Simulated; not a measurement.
# MoSe: magnetic order and moments, part 2 of 2

This session on MoSe sets out to relax the cell, then find which magnetic order is lowest, then follow the energy without spin against volume.

DFT PBE, scalar-relativistic, plane waves, PAW. The steps go on from the part before.

## 5. Start: antiferromagnetic, doubled cell, propagation vector (0, 0, 1/2)

input.yaml

```yaml
crystal:
  lattice:
    - [3.1462013392, 0.0, 0.0]
    - [0.0, 3.1462013392, 0.0]
    - [0.0, 0.0, 6.2924026783]
  atoms:
    - { symbol: Mo, position: [0.0, 1.0, 1.0], spin: 2.0 }
    - { symbol: Se, position: [0.5, 0.5, 0.25] }
    - { symbol: Mo, position: [0.0, 1.0, 0.5], spin: -2.0 }
    - { symbol: Se, position: [0.5, 0.5, 0.75] }
basis:
  ecutwfc: 420
kpoints:
  mp_grid: { grid: [14, 14, 7] }
hamiltonian:
  xc: pbe
scf:
  occupations: { method: gaussian, width: 0.1 }
  lower_state_search: "off"
output:
  forces: true
  stress: true
  eigenvalues: true
  populations: true
magnetization:
  spin_polarized: true
```

Command:

```
$ dft run input.yaml --threads 1 --pin off --max-ram 2560MiB --backend cpu --events-out ev --progress --plain --runs-dir out
```

The log of the run, shortened:

```text
Warning: RAYON_NUM_THREADS=1 ignored (pool sized by the plan → 1); use --threads N
[...]
Pseudopotentials: kind: paw
Pseudopotential: Mo, paw, valence charge 14, recommended cutoff 420 eV (normal), Mo.paw
Pseudopotential: Se, paw, valence charge 16, recommended cutoff 420 eV (normal), Se.paw
Functional definition: PBE
[...]
Crystal: 4 atoms, lattice volume = 62.286 Å³
Basis set: ecut = 420 eV, 1229 PW (Γ), exchange–correlation on 48×48×90 points (8 copies of the dense FFT grid, shifted against one another)
Bands: 39, of which v1, the nominal top of the filled ones, is band 30 counted from 1 (29 counted from 0)
Symmetry: 16 space group operations
Space group: P4/mmm (ITA 123), of the structure as read, at distance tolerance 4.0e-5 Å
Magnetic group: BNS 123.348 (UNI 1008), of the structure as read, at distance tolerance 4.0e-5 Å
k-points: 144 of 1372
[...]
Starting moments: Σ|m| = 4 μB on 2 of 4 sites
Starting magnetic order: antiferromagnet; a translation exchanges its spin sublattices: spin-degenerate at every k-point
[...]
WARN: the starting moments were not kept: the SCF closed with an absolute magnetisation of 5.5e-6 μB, where they sum to 4 μB in size (2 sites). That is at most 0.1 of that sum. Measured as dr2_m measures the in/out step, that magnetisation stands 4.4e-12 eV from none, at or under the [...]
Per-site moments (μB) at R_I (Å): [(5.854422232573169e-7, 1.1239347426257726), (-3.422900199634631e-10, 1.1239347426257726), (-5.820494811314496e-7, 1.1239347426257726), (-3.422901039008885e-10, 1.1239347426257726)]
Free energy (F): -20849.779504 eV
[...]
E sigma→0 (E₀):  -20849.771184 eV
Entropy (-TS):   -0.016639 eV (-4.160 meV/atom)
Fermi energy:    19.166697 eV
[...]
--- Forces (eV/Å), atoms counted from 1 ---
  atom   1  Mo    -0.00000000     0.00000000     0.00000000
  atom   2  Se     0.00000000     0.00000000    -0.00000021
  atom   3  Mo    -0.00000000     0.00000000     0.00000000
  atom   4  Se     0.00000000     0.00000000     0.00000021
[...]
--- Stress (GPa, compression-positive) ---
        0.046019       0.000000       0.000000
        0.000000       0.046019       0.000000
        0.000000       0.000000       0.046033
  P = ⅓ Tr σ = 0.0460 GPa (0.460 kbar)
--- Band table (eV; the first three rows and the last of 288) ---
[...]
--- Löwdin populations: 4 sites ---
  site symbol       q [e]    m [muB]
     0     Mo     13.9771     0.0000
     1     Se     15.8643    -0.0000
     2     Mo     13.9771    -0.0000
     3     Se     15.8643    -0.0000
  spilling = 0.005285 (of n_electrons = 60.000000)
```

It took 2.3 min on 1 thread of Intel Xeon at 2.50GHz (Skylake/Cascade Lake), shared host; peak memory 0.72 GiB.

Read-out: -5212.4428 eV/atom at zero smearing, pressure 0.05 GPa and no gap on the mesh. The moments have vanished. The log warns that the starting moments were lost.

## 6. Which state is lowest

All runs keep the base geometry. A propagation vector, in units of the reciprocal vectors, doubles the cell. Energies are extrapolated to zero smearing. The moments by site are integrated in spheres around the atoms, sized by the neighbour distance.

| start | ends | energy above the lowest (meV/atom) | site moments (μB) | gap on the mesh (eV) | pressure (GPa) | CPU time |
| --- | --- | --- | --- | --- | --- | --- |
| no spin | non-magnetic (imposed) | 0.00 | none | metal | 0.0 | 37 s |
| large parallel starting moments | non-magnetic | 0.00 | none over 0.05 | metal | 0.0 | 31 s |
| antiferromagnetic, doubled cell, propagation vector (0, 0, 1/2) | non-magnetic | 0.00 | none over 0.05 | metal | 0.0 | 2.3 min |

## 7. V/V0 = 1.06, start: no spin polarisation

input.yaml

```yaml
crystal:
  lattice:
    - [3.2079072273, 0.0, 0.0]
    - [0.0, 3.2079072273, 0.0]
    - [0.0, 0.0, 3.2079072273]
  atoms:
    - { symbol: Mo, position: [0.0, 0.0, 0.0] }
    - { symbol: Se, position: [0.5, 0.5, 0.5] }
basis:
  ecutwfc: 420
kpoints:
  mp_grid: { grid: [14, 14, 14] }
hamiltonian:
  xc: pbe
scf:
  occupations: { method: gaussian, width: 0.1 }
  lower_state_search: "off"
output:
  forces: true
  stress: true
  eigenvalues: true
```

Command:

```
$ dft run input.yaml --threads 1 --pin off --max-ram 2560MiB --backend cpu --events-out ev --progress --plain --runs-dir out
```

The log of the run, shortened:

```text
Warning: RAYON_NUM_THREADS=1 ignored (pool sized by the plan → 1); use --threads N
[...]
[... 4 set-up lines as earlier in the session ...]
[...]
Crystal: 2 atoms, lattice volume = 33.012 Å³
Basis set: ecut = 420 eV, 619 PW (Γ), exchange–correlation on 48×48×48 points (8 copies of the dense FFT grid, shifted against one another)
Bands: 19, of which v1, the nominal top of the filled ones, is band 15 counted from 1 (14 counted from 0)
[... 1 set-up line as earlier in the session ...]
Space group: Pm-3m (ITA 221), of the structure as read, at distance tolerance 3.2e-5 Å
k-points: 120 of 2744
[...]
SCF iter   1: F=—  HF=-10424.832496 eV  |F-HF|=—  |Δ(HF+E_count)|=         —  Δρ=6.73e-3  dr2=3.90e-3  ethr=1.77e-3  ⟨swp⟩=5.1  Hψ=10194  notcnv=0
[...]
SCF iter   6: F=-10424.833706 eV  HF=-10424.833706 eV  |F-HF|=1.87e-10  |Δ(HF+E_count)|=   1.50e-8  Δρ=2.75e-6  dr2=1.09e-9  ethr=9.74e-11  ⟨swp⟩=2.6  Hψ=7334  notcnv=0
[...]
SCF converged after 6 iterations
Free energy (F): -10424.833706 eV
[...]
E sigma→0 (E₀):  -10424.829396 eV
Entropy (-TS):   -0.008619 eV (-4.310 meV/atom)
Fermi energy:    17.856328 eV
[...]
--- Forces (eV/Å), atoms counted from 1 ---
  atom   1  Mo    -0.00000000    -0.00000000    -0.00000000
  atom   2  Se     0.00000000    -0.00000000     0.00000000
[...]
--- Stress (GPa, compression-positive) ---
       -9.124052       0.000000       0.000000
       -0.000000      -9.124052       0.000000
        0.000000      -0.000000      -9.124052
  P = ⅓ Tr σ = -9.1241 GPa (-91.241 kbar)
--- Band table (eV; the first three rows and the last of 120) ---
  k-point 0: bands = ["-43.2868", "-31.1520", "-31.1520", "-31.1469", "-31.1469", "-31.1469", "-17.2841", "-17.2841", "-17.2841", "1.7407", "14.6118", "14.6118", "16.0389", "16.0389", "16.0389", "18.4461", "18.4461", "18.4461", "20.6234"]
[...]
```

Wall time 8.3 s (1 thread of Intel Xeon at 2.50GHz (Skylake/Cascade Lake), shared host); peak memory 0.38 GiB.

Read-out: -5212.4147 eV/atom at zero smearing, pressure -9.12 GPa and no gap on the mesh.

## 8. V/V0 = 1.12, start: no spin polarisation

Edit input.yaml of step 7 so:

```diff
@@ -2,5 +2,5 @@
   lattice:
-    - [3.2079072273, 0.0, 0.0]
-    - [0.0, 3.2079072273, 0.0]
-    - [0.0, 0.0, 3.2079072273]
+    - [3.2673263794, 0.0, 0.0]
+    - [0.0, 3.2673263794, 0.0]
+    - [0.0, 0.0, 3.2673263794]
   atoms:
```

Command:

```
$ dft run input.yaml --threads 1 --pin off --max-ram 2560MiB --backend cpu --events-out ev --progress --plain --runs-dir out
```

The log of the run, shortened:

```text
Warning: RAYON_NUM_THREADS=1 ignored (pool sized by the plan → 1); use --threads N
[...]
[... 4 set-up lines as earlier in the session ...]
[...]
Crystal: 2 atoms, lattice volume = 34.880 Å³
Basis set: ecut = 420 eV, 691 PW (Γ), exchange–correlation on 48×48×48 points (8 copies of the dense FFT grid, shifted against one another)
Bands: 19, of which v1, the nominal top of the filled ones, is band 15 counted from 1 (14 counted from 0)
[... 1 set-up line as earlier in the session ...]
Space group: Pm-3m (ITA 221), of the structure as read, at distance tolerance 3.3e-5 Å
k-points: 120 of 2744
[...]
SCF iter   1: F=—  HF=-10424.686158 eV  |F-HF|=—  |Δ(HF+E_count)|=         —  Δρ=6.16e-3  dr2=3.73e-3  ethr=1.77e-3  ⟨swp⟩=5.1  Hψ=10124  notcnv=0
[...]
SCF iter   6: F=-10424.687462 eV  HF=-10424.687462 eV  |F-HF|=7.09e-11  |Δ(HF+E_count)|=   1.63e-8  Δρ=1.46e-6  dr2=3.47e-10  ethr=1.68e-10  ⟨swp⟩=2.5  Hψ=8475  notcnv=0
[...]
SCF converged after 6 iterations
Free energy (F): -10424.687462 eV
[...]
E sigma→0 (E₀):  -10424.682926 eV
Entropy (-TS):   -0.009073 eV (-4.537 meV/atom)
Fermi energy:    16.682442 eV
[...]
--- Forces (eV/Å), atoms counted from 1 ---
  atom   1  Mo    -0.00000000     0.00000000     0.00000000
  atom   2  Se     0.00000000    -0.00000000     0.00000000
[...]
--- Stress (GPa, compression-positive) ---
      -15.570042       0.000000       0.000000
        0.000000     -15.570042       0.000000
        0.000000       0.000000     -15.570042
  P = ⅓ Tr σ = -15.5700 GPa (-155.700 kbar)
--- Band table (eV; the first three rows and the last of 120) ---
  k-point 0: bands = ["-44.4940", "-32.2361", "-32.2361", "-32.2319", "-32.2319", "-32.2319", "-18.4914", "-18.4914", "-18.4914", "0.9651", "13.7122", "13.7122", "14.8940", "14.8940", "14.8940", "17.2302", "17.2302", "17.2302", "18.9295"]
[...]
```

It took 7.4 s on 1 thread of Intel Xeon at 2.50GHz (Skylake/Cascade Lake), shared host; peak memory 0.38 GiB.

This run gives -5212.3415 eV/atom at zero smearing, pressure -15.57 GPa and no gap on the mesh.

## 9. V/V0 = 1.2, start: no spin polarisation

Edit input.yaml of step 8 so:

```diff
@@ -2,5 +2,5 @@
   lattice:
-    - [3.2673263794, 0.0, 0.0]
-    - [0.0, 3.2673263794, 0.0]
-    - [0.0, 0.0, 3.2673263794]
+    - [3.3433378134, 0.0, 0.0]
+    - [0.0, 3.3433378134, 0.0]
+    - [0.0, 0.0, 3.3433378134]
   atoms:
```

Command:

```
$ dft run input.yaml --threads 1 --pin off --max-ram 2560MiB --backend cpu --events-out ev --progress --plain --runs-dir out
```

The log of the run, shortened:

```text
Warning: RAYON_NUM_THREADS=1 ignored (pool sized by the plan → 1); use --threads N
[...]
[... 4 set-up lines as earlier in the session ...]
[...]
Crystal: 2 atoms, lattice volume = 37.372 Å³
Basis set: ecut = 420 eV, 739 PW (Γ), exchange–correlation on 48×48×48 points (8 copies of the dense FFT grid, shifted against one another)
Bands: 19, of which v1, the nominal top of the filled ones, is band 15 counted from 1 (14 counted from 0)
[... 2 set-up lines as earlier in the session ...]
k-points: 120 of 2744
[...]
SCF iter   1: F=—  HF=-10424.397236 eV  |F-HF|=—  |Δ(HF+E_count)|=         —  Δρ=5.97e-3  dr2=4.80e-3  ethr=1.77e-3  ⟨swp⟩=5.3  Hψ=10092  notcnv=0
[...]
SCF iter   6: F=-10424.398311 eV  HF=-10424.398311 eV  |F-HF|=2.05e-9  |Δ(HF+E_count)|=   5.32e-9  Δρ=2.99e-6  dr2=2.79e-9  ethr=2.27e-10  ⟨swp⟩=2.4  Hψ=8578  notcnv=0
[...]
SCF converged after 6 iterations
Free energy (F): -10424.398311 eV
[...]
E sigma→0 (E₀):  -10424.392637 eV
Entropy (-TS):   -0.011347 eV (-5.674 meV/atom)
Fermi energy:    15.288019 eV
[...]
--- Forces (eV/Å), atoms counted from 1 ---
  atom   1  Mo    -0.00000000     0.00000000     0.00000000
  atom   2  Se     0.00000000    -0.00000000     0.00000000
[...]
--- Stress (GPa, compression-positive) ---
      -21.135083       0.000000       0.000000
        0.000000     -21.135083       0.000000
        0.000000       0.000000     -21.135083
  P = ⅓ Tr σ = -21.1351 GPa (-211.351 kbar)
--- Band table (eV; the first three rows and the last of 120) ---
  k-point 0: bands = ["-45.9270", "-33.5160", "-33.5160", "-33.5126", "-33.5126", "-33.5126", "-19.9245", "-19.9245", "-19.9245", "0.0426", "12.6342", "12.6342", "13.5461", "13.5461", "13.5461", "15.7857", "15.7857", "15.7857", "16.9591"]
[...]
```

Wall time 8.1 s (1 thread of Intel Xeon at 2.50GHz (Skylake/Cascade Lake), shared host); peak memory 0.39 GiB.

Read-out: -5212.1963 eV/atom at zero smearing, pressure -21.14 GPa and no gap on the mesh.

## 10. V/V0 = 1.3, start: no spin polarisation

Edit input.yaml of step 9 so:

```diff
@@ -2,5 +2,5 @@
   lattice:
-    - [3.3433378134, 0.0, 0.0]
-    - [0.0, 3.3433378134, 0.0]
-    - [0.0, 0.0, 3.3433378134]
+    - [3.4337417502, 0.0, 0.0]
+    - [0.0, 3.4337417502, 0.0]
+    - [0.0, 0.0, 3.4337417502]
   atoms:
```

Command:

```
$ dft run input.yaml --threads 1 --pin off --max-ram 2560MiB --backend cpu --events-out ev --progress --plain --runs-dir out
```

The log of the run, shortened:

```text
Warning: RAYON_NUM_THREADS=1 ignored (pool sized by the plan → 1); use --threads N
[...]
[... 4 set-up lines as earlier in the session ...]
[...]
Crystal: 2 atoms, lattice volume = 40.486 Å³
Basis set: ecut = 420 eV, 751 PW (Γ), exchange–correlation on 48×48×48 points (8 copies of the dense FFT grid, shifted against one another)
Bands: 19, of which v1, the nominal top of the filled ones, is band 15 counted from 1 (14 counted from 0)
[... 1 set-up line as earlier in the session ...]
Space group: Pm-3m (ITA 221), of the structure as read, at distance tolerance 3.4e-5 Å
k-points: 120 of 2744
[...]
SCF iter   1: F=—  HF=-10423.945222 eV  |F-HF|=—  |Δ(HF+E_count)|=         —  Δρ=5.69e-3  dr2=5.02e-3  ethr=1.77e-3  ⟨swp⟩=5.3  Hψ=9900  notcnv=0
[...]
SCF iter   6: F=-10423.946404 eV  HF=-10423.946404 eV  |F-HF|=1.78e-9  |Δ(HF+E_count)|=   6.39e-8  Δρ=5.13e-6  dr2=8.27e-9  ethr=3.33e-10  ⟨swp⟩=4.1  Hψ=7014  notcnv=0
[...]
SCF converged after 6 iterations
Free energy (F): -10423.946404 eV
[...]
E sigma→0 (E₀):  -10423.938896 eV
Entropy (-TS):   -0.015015 eV (-7.508 meV/atom)
Fermi energy:    13.767226 eV
[...]
--- Forces (eV/Å), atoms counted from 1 ---
  atom   1  Mo    -0.00000000     0.00000000     0.00000000
  atom   2  Se     0.00000000     0.00000000    -0.00000000
[...]
--- Stress (GPa, compression-positive) ---
      -24.905242       0.000000       0.000000
        0.000000     -24.905242       0.000000
        0.000000       0.000000     -24.905242
  P = ⅓ Tr σ = -24.9052 GPa (-249.052 kbar)
--- Band table (eV; the first three rows and the last of 120) ---
  k-point 0: bands = ["-47.4823", "-34.8960", "-34.8960", "-34.8935", "-34.8935", "-34.8935", "-21.4804", "-21.4804", "-21.4804", "-0.9648", "11.4489", "11.4489", "12.0958", "12.0958", "12.0958", "14.2148", "14.2148", "14.2148", "14.8728"]
[...]
```

It took 7.8 s on 1 thread of Intel Xeon at 2.50GHz (Skylake/Cascade Lake), shared host; peak memory 0.39 GiB.

Read-out: -5211.9694 eV/atom at zero smearing, pressure -24.91 GPa and no gap on the mesh.

## 11. What the volume changes

The cell is scaled evenly at fixed fractional positions; V0 is the volume of the base cell. Start: no spin polarisation.

| V/V0 | energy above the lowest (meV/atom) | pressure (GPa) |
| --- | --- | --- |
| 1.06 | 0.00 | -9.1 |
| 1.12 | 73.2 | -15.6 |
| 1.20 | 218 | -21.1 |
| 1.30 | 445 | -24.9 |

## 12. Outcome

This closing draws on all 2 parts. Changes of volume or cell count from the first structure of part 1.

| quantity | value |
| --- | --- |
| relaxed cell | a = 3.146 Å, b = 3.146 Å, c = 3.146 Å, α = 90.00°, β = 90.00°, γ = 90.00° |
| space group (0.01 Å) | Pm-3m (No. 221) |
| volume | 15.57 Å³/atom |
| formation energy (elements from runs with the same settings, not shown) | +0.11 eV/atom |
| magnetic state | non-magnetic from all starts in the table |
| lowest point, start “no spin polarisation” | V/V0 = 1.06 |

**Reading.** The cell grew by 1.1 % in volume on relaxing. No start in the table keeps a moment. For the start “no spin polarisation” the lowest point lies at V/V0 = 1.06, the smallest volume tried; all points are expanded cells, and the minimum lies below them.
